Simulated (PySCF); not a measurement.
**AgS₂⁻: structure of the triplet**

Where does triplet AgS₂⁻ go from a side-on start, is the end point a minimum, and what are its modes, charges and moments?

The runs use PySCF 2.14.0; PBE, basis Ag def2-SVPD with ECP28, S def2-SVPD, scalar-relativistic core potentials, no spin–orbit coupling, density fitting.

### 1 The system as given

3 atoms, charge -1, spin multiplicity 3.

Bond lengths: Ag1–S2 2.356 Å, Ag1–S3 2.356 Å, S2–S3 2.000 Å. Angles: S2–Ag1–S3 50.2°, Ag1–S2–S3 64.9°, Ag1–S3–S2 64.9°.

```xyz
3
charge -1 multiplicity 3
Ag    0.0000    0.0000   -0.7985
S     1.0000    0.0000    1.3350
S    -1.0000    0.0000    1.3350
```

### 2 Relaxation: side-on start, triplet

The steps below are one call of a driver around PySCF. For each, scf.py gives the equivalent set-up of the SCF; relaxations use the driver's own optimiser. Before each start the driver seeks the lowest SCF state from one or more starting densities and follows internal instabilities, so scf.py alone need not reach the same state.

The program finds C2v symmetry in the start, which this walk keeps. Threshold on the gradient: 0.0003 Eh/bohr, with a further test on the energy change.

Contents of scf.py:

```python
from pyscf import gto, scf, dft
mol = gto.M(atom='''
Ag     0.000000     0.000000    -0.798497
S      1.000000    -0.000000     1.334969
S     -1.000000     0.000000     1.334969''',
    basis={'Ag': 'def2-SVPD', 'S': 'def2-SVPD'},
    ecp={'Ag': 'def2-SVPD'},
    charge=-1, spin=2)
mf = dft.UKS(mol, xc='PBE')
mf.grids.atom_grid = (50, 194)
aux = {'Ag': 'def2-universal-JKFIT', 'S': 'def2-universal-JKFIT'}
mf = mf.density_fit(auxbasis=aux)
mf.kernel()
```

The optimiser's trace:

```tsv
step	energy (Eh)	change (kJ/mol)	largest symmetric gradient (Eh/bohr)
0	-942.811262	0.00	0.04923
1	-942.820871	-25.23	0.02793
2	-942.824185	-33.93	0.01412
3	-942.825620	-37.70	0.00552
4	-942.826685	-40.49	0.00552
5	-942.827655	-43.04	0.00215
6	-942.827694	-43.14	0.00124
7	-942.827704	-43.17	0.00039
8	-942.827705	-43.17	0.00004
```

The walk ran for 13 s (4 threads, shared host).

It settles in C2v symmetry, 43.2 kJ/mol below the start, after 8 steps: Ag–S 2.783 Å (×2), S–S 2.060 Å; Ag–S–S 68.3° (×2), S–Ag–S 43.4°.

### 3 Hessian and properties

On the finer grid the gradient is checked again; gradients at displacements of ±0.01 bohr then give force constants and infrared intensities.

Changes to scf.py since step 2:

```diff
@@ -3,3 +3,3 @@
-Ag     0.000000     0.000000    -0.798497
-S      1.000000    -0.000000     1.334969
-S     -1.000000     0.000000     1.334969''',
+Ag    -0.000000    -0.000000    -0.965046
+S      1.030546    -0.000000     1.616677
+S     -1.030546     0.000000     1.616677''',
@@ -10 +10 @@
-mf.grids.atom_grid = (50, 194)
+mf.grids.atom_grid = (75, 302)
```

The driver hands on the density of the step before, so the log starts near convergence.

Log of the central SCF (cycles and frontier levels):

```text
init E= -942.827663118914
[... the frontier-level lines of each cycle are left out ...]
cycle= 1 E= -942.827663115739  delta_E= 3.18e-09  |g|= 6.8e-05  |ddm|= 0.000113
cycle= 2 E= -942.827663069576  delta_E= 4.62e-08  |g|= 0.000258  |ddm|= 0.000428
cycle= 3 E= -942.827663119135  delta_E= -4.96e-08  |g|= 5.57e-06  |ddm|= 0.000339
cycle= 4 E= -942.827663119154  delta_E= -1.96e-11  |g|= 4.1e-07  |ddm|= 8.68e-06
Extra cycle  E= -942.827663119154  delta_E= 4.55e-13  |g|= 6.96e-07  |ddm|= 1.86e-06
converged SCF energy = -942.827663119154  <S^2> = 2.0038404  2S+1 = 3.0025592
```

The whole step took 16 s.

Geometry: C2v; Ag–S 2.780 Å (×2), S–S 2.061 Å; Ag–S–S 68.2° (×2), S–Ag–S 43.5°.

Modes, for the most abundant isotopes:

```csv
symmetry,ω (cm⁻¹),IR (km/mol)
b2,124i,5.3
a1,135,27.2
a1,536,0.1
```

1 mode is imaginary, the largest at 124i cm⁻¹: a saddle point, not a minimum.

Constants and moments:

```
Dipole moment about the centre of mass                          : 2.00 D
Highest occupied level                                          : 0.57 eV
Lowest empty level                                              : 0.27 eV
Rotational constants                                            : 0.2482, 0.06321, 0.05038 cm⁻¹
Zero-point energy (real modes)                                  : 4.0 kJ/mol
Principal polarisabilities                                      : 118.3, 130.6, 169.6 bohr³
Principal traceless quadrupole moments about the centre of mass : -17.37, 5.82, 11.55 D Å
Spin squared ⟨S²⟩                                               : 2.004
```

Populations by atom (charges in e):

```json
{"atom": "Ag1", "Mulliken": "-0.23", "Löwdin": "-0.28", "polar tensor": "-0.11", "spin (Mulliken)": "1.00", "Mayer order to Ag1": "–"}
{"atom": "S2,3", "Mulliken": "-0.39", "Löwdin": "-0.36", "polar tensor": "-0.45", "spin (Mulliken)": "0.50", "Mayer order to Ag1": "0.18"}
```

Outer orbital energies (eV). α occupied: -2.67, -2.48, -2.43, -2.34, -2.14, -0.69, -0.08, 0.57; empty: 2.59, 3.25, 3.59, 3.67. β occupied: -3.54, -2.95, -2.52, -2.33, -2.30, -2.04, -1.95, 0.18; empty: 0.27, 1.35, 2.81, 3.82.

Mulliken populations on Ag1 (outside its core potential): s 3.09, p 6.23, d 9.91, f 0.00.

### 4 Following the imaginary mode

The atoms are moved a little along the softest imaginary mode and relaxed again.

The program finds Cs symmetry in the start, which this walk keeps. The walk stops when the largest gradient is under 0.0003 Eh/bohr and the energy has settled too.

Changes to scf.py since step 3:

```diff
@@ -3,3 +3,3 @@
-Ag    -0.000000    -0.000000    -0.965046
-S      1.030546    -0.000000     1.616677
-S     -1.030546     0.000000     1.616677''',
+Ag    -0.055436     0.000000    -0.966267
+S      1.123227    -0.000000     1.847641
+S     -0.937864     0.000000     1.383270''',
@@ -10 +10 @@
-mf.grids.atom_grid = (75, 302)
+mf.grids.atom_grid = (50, 194)
```

Steps of the walk:

```tsv
step	energy (Eh)	change (kJ/mol)	largest symmetric gradient (Eh/bohr)
0	-942.829435	0.00	0.01847
1	-942.831242	-4.75	0.00650
2	-942.832345	-7.64	0.00839
3	-942.834252	-12.65	0.01299
4	-942.837461	-21.07	0.00418
5	-942.837651	-21.57	0.00608
6	-942.837809	-21.99	0.00276
7	-942.837871	-22.15	0.00172
8	-942.837951	-22.36	0.00096
9	-942.837956	-22.37	0.00041
10	-942.837956	-22.37	0.00016
```

The walk took 12 s.

After 10 steps and 22.4 kJ/mol it ends at Cs: Ag–S 2.550 Å, S–S 2.028 Å; Ag–S–S 116.5°.

### 5 Hessian and properties

As before: finer grid, then central differences.

Changes to scf.py since step 4:

```diff
@@ -3,3 +3,3 @@
-Ag    -0.055436     0.000000    -0.966267
-S      1.123227    -0.000000     1.847641
-S     -0.937864     0.000000     1.383270''',
+Ag    -0.215629     0.000000    -1.153893
+S      1.214125    -0.000000     2.477443
+S     -0.492498    -0.000000     1.381004''',
@@ -10 +10 @@
-mf.grids.atom_grid = (50, 194)
+mf.grids.atom_grid = (75, 302)
```

Log of the central SCF (cycles and frontier levels):

```text
init E= -942.837964430381
[... the frontier-level lines of each cycle are left out ...]
cycle= 1 E= -942.837964428453  delta_E= 1.93e-09  |g|= 5.66e-05  |ddm|= 0.000168
cycle= 2 E= -942.837964414869  delta_E= 1.36e-08  |g|= 0.00015  |ddm|= 0.00043
cycle= 3 E= -942.837964430689  delta_E= -1.58e-08  |g|= 4.89e-06  |ddm|= 0.000305
cycle= 4 E= -942.837964430709  delta_E= -1.93e-11  |g|= 1.54e-06  |ddm|= 9.53e-06
Extra cycle  E= -942.837964430694  delta_E= 1.43e-11  |g|= 4.61e-06  |ddm|= 7.74e-06
converged SCF energy = -942.837964430694  <S^2> = 2.0042607  2S+1 = 3.0028391
```

The whole step took 20 s.

Geometry: Cs; Ag–S 2.550 Å, S–S 2.028 Å; Ag–S–S 116.5°.

Harmonic modes (main isotopes):

| symmetry | ω (cm⁻¹) | IR (km/mol) |
| --- | --- | --- |
| a' | 71 | 4.0 |
| a' | 178 | 3.4 |
| a' | 542 | 43.0 |

No imaginary mode, so this is a minimum.

Properties at this point:

```yaml
Dipole_moment_about_the_centre_of_mass: 2.50 D
Highest_occupied_level: 0.60 eV
Lowest_empty_level: 0.17 eV
Rotational_constants: 0.5254, 0.03945, 0.03669 cm⁻¹
Zero-point_energy: 4.7 kJ/mol
Principal_polarisabilities: 103.2, 127.2, 229.4 bohr³
Principal_traceless_quadrupole_moments_about_the_centre_of_mass: -24.30, 10.11, 14.19 D Å
Entropy_at_298.15_K_and_1_bar_electronic_part_spin_only: 325.1 J/(mol K)
Heat_capacity_Cp_at_298.15_K: 54.2 J/(mol K)
Enthalpy_at_298.15_K_above_0_K: 14.07 kJ/mol
Rotational_symmetry_number: 1
Spin_squared_⟨S²⟩: 2.004
```

Populations by atom (charges in e):

```tsv
atom	Mulliken	Löwdin	polar tensor	spin (Mulliken)	Mayer order to Ag1
Ag1	-0.40	-0.28	-0.37	0.80	–
S2	-0.47	-0.34	-0.54	0.65	0.26
S3	-0.12	-0.38	-0.09	0.55	0.34
```

Mulliken populations on Ag1 (outside its core potential): s 3.34, p 6.19, d 9.88, f 0.00.

### 6 The points found, side by side

| spin | group | bonds | imaginary modes (cm⁻¹) | ΔE (kJ/mol) | with zero-point energy |
| --- | --- | --- | --- | --- | --- |
| triplet | Cs | Ag–S 2.550 Å, S–S 2.028 Å | none | 0.0 | 0.0 |
| triplet | C2v | Ag–S 2.780 Å (×2), S–S 2.061 Å | 124i | 27.0 | – |

### 7 Results

| quantity | value |
| --- | --- |
| minimum | triplet, Cs |
| geometry | Ag–S 2.550 Å, S–S 2.028 Å; Ag–S–S 116.5° |
| wavenumbers (cm⁻¹) | 71 (a'), 178 (a'), 542 (a') |
| dipole moment (centre of mass) | 2.50 D |
| highest occupied, lowest empty level (either spin) | 0.60, 0.17 eV |
| polar-tensor charge of Ag1 | -0.37 e |
| zero-point energy | 4.7 kJ/mol |
| entropy at 298.15 K | 325.1 J/(mol K) |
| ⟨S²⟩ | 2.004 |

In words: The side-on start (C2v) ends in a minimum of Cs symmetry, after a first stop at a saddle point 27.0 kJ/mol higher, from which it was pushed off along an imaginary mode. An empty level of one spin lies below a filled level of the other, which hints that a lower spin is more stable. In the infrared the band at 542 cm⁻¹ (a') leads. Only this shape and spin were tried, so other structures or states may lie lower. Take wavenumbers under 90 cm⁻¹ as rough. The highest occupied level lies above zero: either self-interaction error lifts it or the extra electron is not bound, and the basis holds it in place. 

The search up to here ran for 69 s (4 threads, shared host).
